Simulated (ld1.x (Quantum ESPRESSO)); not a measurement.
# Phosphorus: generating and testing a PAW potential

Do these settings give a usable potential? It is generated, then checked for transferability, scattering, ghosts and hardness.

The numbers are computed with ld1.x (Quantum ESPRESSO) 7.5 (LDA (PW92), scalar-relativistic, spin-unpolarised reference atom).

**1. Settings**

Typed settings, in words:

- element: phosphorus (P, Z = 15)
- type: PAW
- frozen core: [Ne]
- valence charge: 5
- reference configuration: 3s2 3p3
- partial waves: 3s (bound): rcut 1.20, rcutus 1.35 bohr; 3s channel at 1 Ry: rcut 1.20, rcutus 1.35 bohr; 3p (bound): rcut 1.90, rcutus 2.25 bohr; 3p channel at 0.05 Ry: rcut 1.90, rcutus 2.25 bohr; 3d channel at 0.3 Ry: rcut 1.85, rcutus 2.35 bohr; 3d channel at 2.2 Ry: rcut 1.85, rcutus 2.35 bohr
- local potential: all-electron potential smoothed inside 1.80 bohr (lloc = -1)
- core correction: Bessel-smoothed model core, default radius (core density twice the valence density)
- augmentation charge: PSQ, inside the norm-conserving radii

The nodes and maxima of the atom's own shells, from an earlier all-electron run, set the scale for the radii.

All-electron outer shells of the reference configuration (LDA (PW92), scalar-relativistic, ld1.x):

| shell | level (eV) | outermost node (bohr) | outermost maximum (bohr) |
| --- | --- | --- | --- |
| 2s | -173.15 | 0.14 | 0.42 |
| 2p | -124.52 | – | 0.35 |
| 3s | -14.02 | 0.66 | 1.56 |
| 3p | -5.60 | 0.64 | 1.83 |

**2. Generation**

Input file P.in:

```
 &input
   title='P', zed=15., rel=1, dft='PW', iswitch=3,
   config='[Ne] 3s2 3p3 3d-2',
   nld=3, rlderiv=2.55, eminld=-3.0, emaxld=5.0, deld=0.02
 /
 &inputp
   pseudotype=3, lpaw=.true., tm=.true., lloc=-1, rcloc=1.80,
   nlcc=.true., new_core_ps=.true.,
   which_augfun='PSQ', rmatch_augfun_nc=.true.,
   file_pseudopw='P.UPF', file_wfcaegen='ae.wfc', file_wfcncgen='nc.wfc', file_beta='beta', file_chi='chi', file_wfcusgen='us.wfc'
 /
6
3S  1  0   2.00   0.00  1.20  1.35  0.0
3S  1  0   0.00   1.00  1.20  1.35  0.0
3P  2  1   3.00   0.00  1.90  2.25  0.0
3P  2  1   0.00   0.05  1.90  2.25  0.0
3D  3  2  -2.00   0.30  1.85  2.35  0.0
3D  3  2  -2.00   2.20  1.85  2.35  0.0
 &test
   configts(1)='3s2 3p3'
 /
```

The run is started by

```sh
$ ld1.x < P.in > P.out
```

The output, P.out (without the banner and most projector matrices):

```text
     Program LD1 v.7.5
     --------------------------- All-electron run ----------------------------

     P
     scalar relativistic calculation

     atomic number is 15.00
     dft =PW   lsd =0 sic =0 latt =0  beta=0.20 tr2=1.0E-14
     Exchange-correlation= PW
                           (   1   4   0   0   0   0   0)
     mesh =1147 r(mesh) = 101.18493 a.u. xmin = -7.00 dx = 0.01250
     1 Ry =  13.60569312 eV, c = 137.03599908

     n l     nl                  e(Ry)          e(Ha)          e(eV)
     1 0     1S 1( 2.00)      -152.5876       -76.2938     -2076.0607
     2 0     2S 1( 2.00)       -12.7261        -6.3630      -173.1468
     2 1     2P 1( 6.00)        -9.1519        -4.5759      -124.5176
     3 0     3S 1( 2.00)        -1.0302        -0.5151       -14.0165
     3 1     3P 1( 3.00)        -0.4114        -0.2057        -5.5968

     final scf error:  8.3E-15 reached in  25 iterations

     Etot =    -681.576847 Ry,    -340.788423 Ha,   -9273.325416 eV

     Ekin =     683.091813 Ry,     341.545906 Ha,    9293.937579 eV
     Encl =   -1627.778951 Ry,    -813.889475 Ha,  -22147.060873 eV
     Eh   =     306.790082 Ry,     153.395041 Ha,    4174.091708 eV
     Exc  =     -43.679791 Ry,     -21.839895 Ha,    -594.293830 eV

     normalization and overlap integrals

     s(1S/1S) =  1.000000  <r> =   0.1039  <r2> =    0.0145  r(max) =   0.0675
     s(2S/2S) =  1.000000  <r> =   0.5220  <r2> =    0.3251  r(max) =   0.4187
     s(2P/2P) =  1.000000  <r> =   0.4863  <r2> =    0.2972  r(max) =   0.3515
     s(3S/3S) =  1.000000  <r> =   1.8933  <r2> =    4.1834  r(max) =   1.5557
     s(3P/3P) =  1.000000  <r> =   2.3727  <r2> =    6.7914  r(max) =   1.8302

     ------------------------ End of All-electron run ------------------------

     --------------------- Generating PAW atomic setup --------------------

      Generating local potential from pseudized AE potential:
      Matching radius rcloc =   1.8000

      Local pseudo, rcloc= 1.808 Estimated cut-off energy=     7.47 Ry

      Computing core charge for nlcc:

       r > 0.99 : true rho core
      Core charge pseudized with two Bessel functions
      Integrated core pseudo-charge :   4.52
      Wfc-us  3S rcutus= 1.339  Estimated cut-off energy=    23.42 Ry
      Wfc-us  3S rcutus= 1.339  Estimated cut-off energy=    26.17 Ry
      Wfc-us  3P rcutus= 2.264  Estimated cut-off energy=    15.06 Ry
      Wfc-us  3P rcutus= 2.264  Estimated cut-off energy=    16.41 Ry
      Wfc-us  3D rcutus= 2.321  Estimated cut-off energy=    20.11 Ry
      Wfc-us  3D rcutus= 2.321  Estimated cut-off energy=    30.13 Ry

     Required augmentation: PSQ   radius:    2.350000

     Q pseudized with Bessel functions
     Expected ecutrho=     167.5521 due to l1=  0   l2=  2

     Estimated PAW energy =  -52.823874 Ryd

     The PAW screened D coefficients
     0.54683     0.67147     0.00000     0.00000     0.00000     0.00000
     0.67147     0.81378     0.00000     0.00000     0.00000     0.00000
     0.00000     0.00000     0.28837     0.21532     0.00000     0.00000
     0.00000     0.00000     0.21532     0.16240     0.00000     0.00000
     0.00000     0.00000     0.00000     0.00000    -0.03793    -0.03695
     0.00000     0.00000     0.00000     0.00000    -0.03695     0.01223

     The PAW descreened D coefficients (US)
     0.70612     0.79626     0.00000     0.00000     0.00000     0.00000
     0.79626     0.89311     0.00000     0.00000     0.00000     0.00000
     0.00000     0.00000     0.18896     0.14402     0.00000     0.00000
     0.00000     0.00000     0.14402     0.11147     0.00000     0.00000
     0.00000     0.00000     0.00000     0.00000     0.30503     0.27798
     0.00000     0.00000     0.00000     0.00000     0.27798     0.38944

     ------------------- End of pseudopotential generation -------------------

     [... the all-electron block is printed once more ...]


     Computing logarithmic derivative in   2.54905
     Computing logarithmic derivative in   2.54905
     Computing the partial wave expansion
     R is outside the sphere for l=    0 j= 0.00
     R is outside the sphere for l=    0 j= 0.00
     R is outside the sphere for l=    1 j= 0.00
     R is outside the sphere for l=    1 j= 0.00
     R is outside the sphere for l=    2 j= 0.00
     R is outside the sphere for l=    2 j= 0.00

     ---------------------- Testing the pseudopotential ----------------------

     P
     scalar relativistic calculation

     atomic number is 15.00   valence charge is  5.00
     dft = SLA  PW   NOGX NOGC   lsd =0 sic =0 latt =0  beta=0.20 tr2=1.0E-14
     mesh =1147 r(mesh) = 101.18493 xmin = -7.00 dx = 0.01250

     n l     nl             e AE (Ry)        e PS (Ry)    De AE-PS (Ry)
     1 0     3S   1( 2.00)       -1.03020       -1.03020        0.00001
     2 1     3P   1( 3.00)       -0.41135       -0.41136        0.00000

     eps = 6.7E-15  iter =  3

     Etot =    -681.576847 Ry,    -340.788423 Ha,   -9273.325416 eV
     Etotps =   -52.823887 Ry,     -26.411943 Ha,    -718.705594 eV

     Ekin =      17.503071 Ry,       8.751535 Ha,     238.141406 eV
     Encl =     -37.091733 Ry,     -18.545866 Ha,    -504.658735 eV
     Ehrt =      10.444565 Ry,       5.222282 Ha,     142.105542 eV
     Ecxc =     -43.679789 Ry,     -21.839895 Ha,    -594.293807 eV
     (Ecc =      -8.403491 Ry,      -4.201745 Ha,    -114.335313 eV)

     ---------------------- End of pseudopotential test ----------------------
```

Wall time 1.3 s (1 thread of Neoverse-N1, shared host). (Generation and the later configuration tests together.)

All-electron and pseudo partial waves u(r) = r·R(r), from the program's wave files:

| r (bohr) | 3p AE | 3p PS |
| --- | --- | --- |
| 0.118 | -0.1632 | 0.0097 |
| 0.235 | -0.2896 | 0.0377 |
| 0.353 | -0.2840 | 0.0827 |
| 0.470 | -0.1933 | 0.1411 |
| 0.588 | -0.0625 | 0.2100 |
| 0.705 | 0.0767 | 0.2841 |
| 0.822 | 0.2091 | 0.3597 |
| 0.940 | 0.3273 | 0.4334 |
| 1.058 | 0.4271 | 0.5008 |
| 1.175 | 0.5071 | 0.5586 |
| 1.292 | 0.5693 | 0.6058 |
| 1.410 | 0.6156 | 0.6416 |
| 1.528 | 0.6473 | 0.6657 |
| 1.645 | 0.6664 | 0.6790 |
| 1.763 | 0.6754 | 0.6832 |
| 1.880 | 0.6758 | 0.6799 |
| 1.998 | 0.6693 | 0.6709 |
| 2.115 | 0.6574 | 0.6578 |
| 2.232 | 0.6415 | 0.6415 |
| 2.350 | 0.6221 | 0.6221 |
| 2.468 | 0.6005 | 0.6005 |
| 2.585 | 0.5774 | 0.5774 |
| 2.702 | 0.5532 | 0.5532 |
| 2.820 | 0.5283 | 0.5283 |
| 2.938 | 0.5031 | 0.5031 |
| 3.055 | 0.4782 | 0.4782 |

**3. Testing the new file in other configurations**

Input file P.test.in:

```
 &input
   title='P', zed=15., rel=1, dft='PW', iswitch=2,
   config='[Ne] 3s2 3p3 3d-2'
 /
 &test
   file_pseudo='P.UPF', nconf=10,
   configts(1)='3s2 3p3',
   configts(2)='3s2 3p2',
   configts(3)='3s2 3p1',
   configts(4)='3s2 3p0',
   configts(5)='3s0 3p5',
   configts(6)='3s1 3p3',
   configts(7)='3s2 3p2.5',
   configts(8)='3s1 3p0',
   configts(9)='3s2 3p3', lsdts(9)=1,
   configts(10)='3s2 3p2', lsdts(10)=1
 /
```

The run is started by

```sh
$ ld1.x < P.test.in > P.test.out
```

P.test.out, the pseudopotential blocks:

```text
     ---------------------- Testing the pseudopotential ----------------------

     P
     scalar relativistic calculation

     atomic number is 15.00   valence charge is  5.00
     dft =SLA  PW   NOGX NOGC   lsd =0 sic =0 latt =0  beta=0.20 tr2=1.0E-14
     mesh =1147 r(mesh) = 101.18493 xmin = -7.00 dx = 0.01250

     n l     nl             e AE (Ry)        e PS (Ry)    De AE-PS (Ry)
     1 0     3S   1( 2.00)       -1.03020       -1.03020        0.00001
     2 1     3P   1( 3.00)       -0.41135       -0.41136        0.00000

     eps = 6.7E-15  iter =  3

     Etot =    -681.576847 Ry,    -340.788423 Ha,   -9273.325416 eV
     Etotps =   -52.823887 Ry,     -26.411943 Ha,    -718.705594 eV

     Ekin =      17.503071 Ry,       8.751535 Ha,     238.141406 eV
     Encl =     -37.091733 Ry,     -18.545866 Ha,    -504.658735 eV
     Ehrt =      10.444565 Ry,       5.222282 Ha,     142.105542 eV
     Ecxc =     -43.679789 Ry,     -21.839895 Ha,    -594.293807 eV
     (Ecc =      -8.403491 Ry,      -4.201745 Ha,    -114.335313 eV)

     ---------------------- End of pseudopotential test ----------------------

     ---------------------- Testing the pseudopotential ----------------------

     P
     [...]
     n l     nl             e AE (Ry)        e PS (Ry)    De AE-PS (Ry)
     1 0     3S   1( 2.00)       -1.71406       -1.71446        0.00041
     2 1     3P   1( 2.00)       -1.05108       -1.05135        0.00027

     eps = 7.0E-16  iter =  7

     Etot =    -680.855466 Ry,    -340.427733 Ha,   -9263.510532 eV
     Etotps =   -52.102379 Ry,     -26.051190 Ha,    -708.888981 eV
     dEtot_ae =       0.721381 Ry
     dEtot_ps =       0.721508 Ry,   Delta E=      -0.000127 Ry

     [...]
     ---------------------- End of pseudopotential test ----------------------

     ---------------------- Testing the pseudopotential ----------------------

     P
     [...]
     n l     nl             e AE (Ry)        e PS (Ry)    De AE-PS (Ry)
     1 0     3S   1( 2.00)       -2.49986       -2.50161        0.00176
     2 1     3P   1( 1.00)       -1.79267       -1.79422        0.00155

     eps = 4.7E-17  iter =  7

     Etot =    -679.441064 Ry,    -339.720532 Ha,   -9244.266608 eV
     Etotps =   -50.687126 Ry,     -25.343563 Ha,    -689.633478 eV
     dEtot_ae =       2.135783 Ry
     dEtot_ps =       2.136761 Ry,   Delta E=      -0.000978 Ry

     [...]
     ---------------------- End of pseudopotential test ----------------------

     ---------------------- Testing the pseudopotential ----------------------

     P
     [...]
     n l     nl             e AE (Ry)        e PS (Ry)    De AE-PS (Ry)
     1 0     3S   1( 2.00)       -3.36207       -3.36749        0.00542  !
     2 1     3P   1( 0.00)       -2.61245       -2.61783        0.00538  !

     eps = 2.7E-17  iter =  7

     Etot =    -677.244235 Ry,    -338.622117 Ha,   -9214.377230 eV
     Etotps =   -48.487044 Ry,     -24.243522 Ha,    -659.699835 eV
     dEtot_ae =       4.332612 Ry
     dEtot_ps =       4.336843 Ry,   Delta E=      -0.004232 Ry

     [...]
     ---------------------- End of pseudopotential test ----------------------
```

6 tests gave no usable energy difference (3s0 3p5; 3s1 3p3; 3s2 3p2.5; 3s1 3p0); the test run stopped with "negative rho".

Energies count from the reference configuration 3s2 3p3; the error is all-electron less pseudo.

| valence configuration | charge | ΔE all-electron (eV) | error AE − PS (meV) |
| --- | --- | --- | --- |
| 3s2 3p2 | +1 | 9.815 | -1.7 |
| 3s2 3p1 | +2 | 29.059 | -13 |
| 3s2 3p0 | +3 | 58.948 | -58 |

**4. Logarithmic derivatives**

Taken from the files of the generation run. The phase is arctan(r·u′/u) with u = r·R, unwrapped, with energies in Ry. A pole is an energy at which the radial function vanishes at the test radius. The pseudo phase is shifted by a multiple of π to meet the all-electron one at the reference energy. Levels narrower than the energy grid can be missing from the poles. Where the grid stepped over a known ghost or core level, its pole and its step of π were put in at the level's energy. The last column is the largest difference on the grid between −1 and +1 Ry.

| channel | radius (bohr) | reference (Ry) | poles AE | poles PS | window around the reference with phases within 0.05 rad (Ry) | largest difference near zero (rad) |
| --- | --- | --- | --- | --- | --- | --- |
| s | 2.55 | -1.03 | -0.30 | -1.17, -0.30 | above -1.2 | 0.000 |
| p | 2.55 | -0.41 | 0.63 | 0.63 | below 3.1 | 0.000 |
| d | 2.55 | 0.30 | 1.85 | 1.85 | the whole range | 0.000 |

Phases (rad) along the scan:

| E (Ry) | p AE | p PS | d AE | d PS |
| --- | --- | --- | --- | --- |
| -3.00 | 1.311 | 1.311 | 1.349 | 1.349 |
| -2.52 | 1.276 | 1.276 | 1.330 | 1.330 |
| -2.04 | 1.222 | 1.222 | 1.305 | 1.305 |
| -1.56 | 1.125 | 1.125 | 1.270 | 1.270 |
| -1.08 | 0.883 | 0.883 | 1.218 | 1.218 |
| -0.60 | -0.095 | -0.096 | 1.128 | 1.128 |
| -0.12 | -1.211 | -1.211 | 0.932 | 0.932 |
| 0.36 | -1.493 | -1.493 | 0.285 | 0.285 |
| 0.84 | -1.615 | -1.615 | -0.962 | -0.962 |
| 1.32 | -1.698 | -1.698 | -1.395 | -1.395 |
| 1.80 | -1.778 | -1.779 | -1.559 | -1.559 |
| 2.28 | -1.881 | -1.885 | -1.663 | -1.663 |
| 2.76 | -2.059 | -2.076 | -1.760 | -1.760 |
| 3.24 | -2.492 | -2.575 | -1.894 | -1.894 |
| 3.72 | -3.514 | -3.682 | -2.174 | -2.174 |
| 4.20 | -4.173 | -4.256 | -3.068 | -3.070 |
| 4.68 | -4.410 | -4.461 | -4.086 | -4.088 |

**5. Plane-wave convergence, by spherical Bessel functions**

A separate test, outside the generator: the pseudo-atom's Hamiltonian at the reference potential is diagonalised in spherical Bessel functions j_l(qr) that vanish at 20 bohr, with q² up to the cutoff.

All-electron valence levels (Ry): 3s -1.0302, 3p -0.4113. The lowest levels of each channel (Ry) by cutoff; the last column sums, over occupied levels, occupation times the distance from the level at 400 Ry. A positive value at high cutoff is not a bound level.

| cutoff (Ry) | s #1 | s #2 | p #1 | d #1 | f #1 | Σ f·Δε (mRy) |
| --- | --- | --- | --- | --- | --- | --- |
| 8 | -1.0065 | -0.0255 | -0.3989 | 0.0654 | 0.1151 | 84.8 |
| 12 | -1.0207 | -0.0262 | -0.4102 | 0.0652 | 0.1151 | 22.3 |
| 15 | -1.0250 | -0.0263 | -0.4113 | 0.0651 | 0.1151 | 10.7 |
| 18 | -1.0283 | -0.0265 | -0.4113 | 0.0651 | 0.1151 | 3.9 |
| 21 | -1.0292 | -0.0265 | -0.4113 | 0.0651 | 0.1151 | 2.0 |
| 25 | -1.0297 | -0.1118 | -0.4113 | 0.0651 | 0.1151 | 1.0 |
| 35 | -1.0382 | -1.0296 | -0.4114 | 0.0651 | 0.1151 | 1.1 |
| 40 | -1.1150 | -1.0300 | -0.4114 | 0.0651 | 0.1151 | 0.3 |
| 50 | -1.1238 | -1.0301 | -0.4114 | 0.0651 | 0.1151 | 0.1 |
| 400 | -1.1716 | -1.0301 | -0.4114 | 0.0651 | 0.1151 | 0.0 |

The sum stays within 10 mRy from 18 Ry and within 1 mRy from 40 Ry. The sum leaves out empty levels, which can need more. Ghost test: ghost state, bound below the all-electron valence or empty levels of the same l: s at -15.9 eV.

**6. Summary of results**

```
                                                quantity                                    value
               cutoffs for 10 and 1 mRy, occupied levels                          18 Ry and 40 Ry
                                            bound ghosts                           s at -15.94 eV
                            largest test error (AE − PS)  -58 meV, for 3s2 3p0 (6 tests unsolved)
largest phase difference near zero energy, channels read                                0.000 rad
         lowest eigenvalue of the overlap (Bessel basis)                                0.565 (s)
               density cutoff estimated by the generator                                   168 Ry
```

**Reading.** It has a bound ghost (s), a state that the atom doesn't have, and that rules the file out. The worst unpolarised test, 3s2 3p0, is off by 58 meV on 58.9 eV; by total energies transferability rates as fair where solved. That test lies far up in energy; among those under 40 eV, nearer to bonding, the largest error is 13 meV. The test run broke off, so later configurations gave nothing; the verdict rests on few tests. By its cutoff, 18 Ry for the looser tolerance, it is soft on the atom at that tolerance. The slowest occupied level is 3s: taken alone it needs 21 Ry to come within 1 mRy, against 15 Ry for 3p. Near zero energy the phases of the channels with partial waves agree within 0.001 rad. The pseudo curves have a pole with no partner nearby in the atom's: s at -1.17 Ry. These are tests on the free atom; a crystal test is still owed.
